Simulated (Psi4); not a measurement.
# CH5BO2 (SMILES COBO) at r2SCAN/STO-3G (sweep point 1)

What is the vertical singlet–triplet gap of CH5BO2 at r2SCAN/STO-3G (sweep point 1)? 

Program for the calculation: Psi4 1.11.

### 1 The structure to begin with

The species is CH5BO2 (9 atoms), meant as a singlet with charge 0. As SMILES, `COBO`. Geometry: relaxed at PBE0-D4/def2-TZVP. This is one conformer, not always the lowest.

Bond lengths: C1–O2 1.410 Å, O2–B3 1.356 Å, B3–O4 1.356 Å, C1–H5 1.094 Å, C1–H6 1.092 Å, C1–H7 1.092 Å, B3–H8 1.199 Å, O4–H9 0.962 Å. Some angles: C1–O2–B3 121.7°, O2–B3–O4 119.6°, O2–C1–H5 111.5°, O2–C1–H6 109.2°, O2–C1–H7 109.3°, O2–B3–H8 121.8°, O4–B3–H8 118.6°, B3–O4–H9 112.1°, H5–C1–H6 109.1°, H5–C1–H7 109.0°.

### 2 The energy at r2SCAN/STO-3G (sweep point 1)

Input file ch5bo2.inp:

```
memory 1.6 GB

molecule mol {
  0 1
  C      0.281800     0.801900    -1.057400
  O     -0.113500     0.454800     0.251000
  B     -0.134900    -0.834100     0.671600
  O     -0.524600    -1.118500     1.938500
  H      0.568100    -0.079800    -1.637600
  H      1.131400     1.486400    -1.006200
  H     -0.544800     1.307500    -1.561700
  H      0.183900    -1.738400    -0.047600
  H     -0.758900    -0.326300     2.432200
  symmetry c1
}

set {
  basis                STO-3G
  puream               true
  scf_type             pk
  dft_radial_points    99
  dft_spherical_points 590
}

energy("r2scan")
print_variables()
```

Started as:

```bash
$ psi4 -i ch5bo2.inp -o ch5bo2.out -n 1
```

ch5bo2.out:

```text
[...]
  Running in c1 symmetry.
[...]
  Nuclear repulsion =  115.438950461155656
[...]
  Multiplicity = 1
[...]
  Nalpha       = 16
  Nbeta        = 16
[...]
    Number of basis functions: 25
[...]
   @RKS iter   1:  -213.50008340586055   -1.73540e+00   8.39784e-03 DIIS/ADIIS
[...]
   @RKS iter   8:  -213.52934337263846   -4.10998e-09   4.31562e-07 DIIS
[...]
    Orbital Energies [Eh]
    ---------------------
    Doubly Occupied:
       1A    -18.721881     2A    -18.714260     3A     -9.922504
       4A     -6.425191     5A     -0.947526     6A     -0.915166
       7A     -0.624815     8A     -0.452880     9A     -0.414101
      10A     -0.383323    11A     -0.377536    12A     -0.286736
      13A     -0.231882    14A     -0.200626    15A     -0.169301
      16A     -0.140911
[...]
  @RKS Final Energy:  -213.52934337263846
   => Energetics <=
    Nuclear Repulsion Energy =            115.4389504611556561
    One-Electron Energy =                -521.4108789667463952
    Two-Electron Energy =                 221.0748229862979599
    DFT Exchange-Correlation Energy =     -28.6322378533456678
    Empirical Dispersion Energy =           0.0000000000000000
    VV10 Nonlocal Energy =                  0.0000000000000000
    Total Energy =                       -213.5293433726384649
[...]
 Multipole Moments:
 ------------------------------------------------------------------------------------
     Multipole            Electronic (a.u.)      Nuclear  (a.u.)        Total (a.u.)
 ------------------------------------------------------------------------------------
 L = 1.  Multiply by 2.5417464519 to convert [e a0] to [Debye]
 Dipole X            :         -1.1610860            1.1507181           -0.0103678
 Dipole Y            :         -1.3543987            1.9946939            0.6402952
 Dipole Z            :          3.9262167           -4.0759431           -0.1497264
 Magnitude           :                                                    0.6576499
[...]
```

It took 9 s on 1 thread of Intel Xeon 6975P-C (Granite Rapids), shared host; peak memory 1.1 GiB.

### 3 The triplet at the same level

Input file input.in:

```
memory 1600 mb

molecule mol {
  0 3
  C      0.281800     0.801900    -1.057400
  O     -0.113500     0.454800     0.251000
  B     -0.134900    -0.834100     0.671600
  O     -0.524600    -1.118500     1.938500
  H      0.568100    -0.079800    -1.637600
  H      1.131400     1.486400    -1.006200
  H     -0.544800     1.307500    -1.561700
  H      0.183900    -1.738400    -0.047600
  H     -0.758900    -0.326300     2.432200
  units angstrom
  symmetry c1
}

set globals {
  basis                STO-3G
  reference            uks
  puream               true
  scf_type             pk
  dft_radial_points    99
  dft_spherical_points 590
  maxiter              100
}

E, wfn = energy("r2scan", return_wfn=True)
print_variables()
```

Started as:

```bash
$ psi4 -i input.in -o input.out -n 1
```

input.out:

```text
[...]
  Running in c1 symmetry.
[...]
  Nuclear repulsion =  115.438950461155656
[...]
  Multiplicity = 3
[...]
  Nalpha       = 17
  Nbeta        = 15
[...]
    Number of basis functions: 25
[...]
   @UKS iter   1:  -213.21368247176068   -1.44900e+00   9.20751e-03 ADIIS/DIIS
[...]
   @UKS iter  11:  -213.25878588599983   -3.72327e-09   4.89950e-07 DIIS
[...]
   @S^2 Observed:                2.004761907E+00
[...]
    Orbital Energies [Eh]
    ---------------------
    Alpha Occupied:
       1A    -18.801451     2A    -18.776562     3A     -9.949083
       4A     -6.275268     5A     -0.992184     6A     -0.959893
       7A     -0.648914     8A     -0.463017     9A     -0.434628
      10A     -0.419697    11A     -0.400469    12A     -0.288279
      13A     -0.259894    14A     -0.241116    15A     -0.228866
      16A     -0.174513    17A      0.131507
    Alpha Virtual:
      18A      0.250309    19A      0.295406    20A      0.386049
      21A      0.386654    22A      0.415759    23A      0.489836
      24A      0.619793    25A      0.667923
[...]
  @UKS Final Energy:  -213.25878588599983
   => Energetics <=
    Nuclear Repulsion Energy =            115.4389504611556561
    One-Electron Energy =                -520.7920921478848868
    Two-Electron Energy =                 220.7002541025581763
    DFT Exchange-Correlation Energy =     -28.6058983018287485
    Empirical Dispersion Energy =           0.0000000000000000
    VV10 Nonlocal Energy =                  0.0000000000000000
    Total Energy =                       -213.2587858859998278
[...]
 Multipole Moments:
 ------------------------------------------------------------------------------------
     Multipole            Electronic (a.u.)      Nuclear  (a.u.)        Total (a.u.)
 ------------------------------------------------------------------------------------
 L = 1.  Multiply by 2.5417464519 to convert [e a0] to [Debye]
 Dipole X            :         -1.2546982            1.1507181           -0.1039801
 Dipole Y            :         -0.6989336            1.9946939            1.2957603
 Dipole Z            :          4.0271003           -4.0759431           -0.0488428
 Magnitude           :                                                    1.3008429
[...]
```

Wall time 16 s (1 thread of Intel Xeon 6975P-C (Granite Rapids), shared host); peak memory 1.1 GiB.

### 4 Outcome

Level: r2SCAN/STO-3G (sweep point 1).

| quantity | value |
| --- | --- |
| singlet: total energy | -213.52934 Eh |
| singlet: dipole moment | 1.67 D |
| singlet: HOMO energy | -3.83 eV |
| singlet: LUMO energy | 4.24 eV |
| singlet: HOMO–LUMO gap | 8.08 eV |
| triplet: total energy | -213.25879 Eh |
| triplet: dipole moment | 3.31 D |
| triplet: ⟨S²⟩ | 2.005 |
| vertical energy of the triplet above the singlet | 7.362 eV |

At this shape the triplet lies 7.36 eV (710 kJ/mol) above the singlet. In a minimal basis such a difference can be off by several eV, whatever the method.
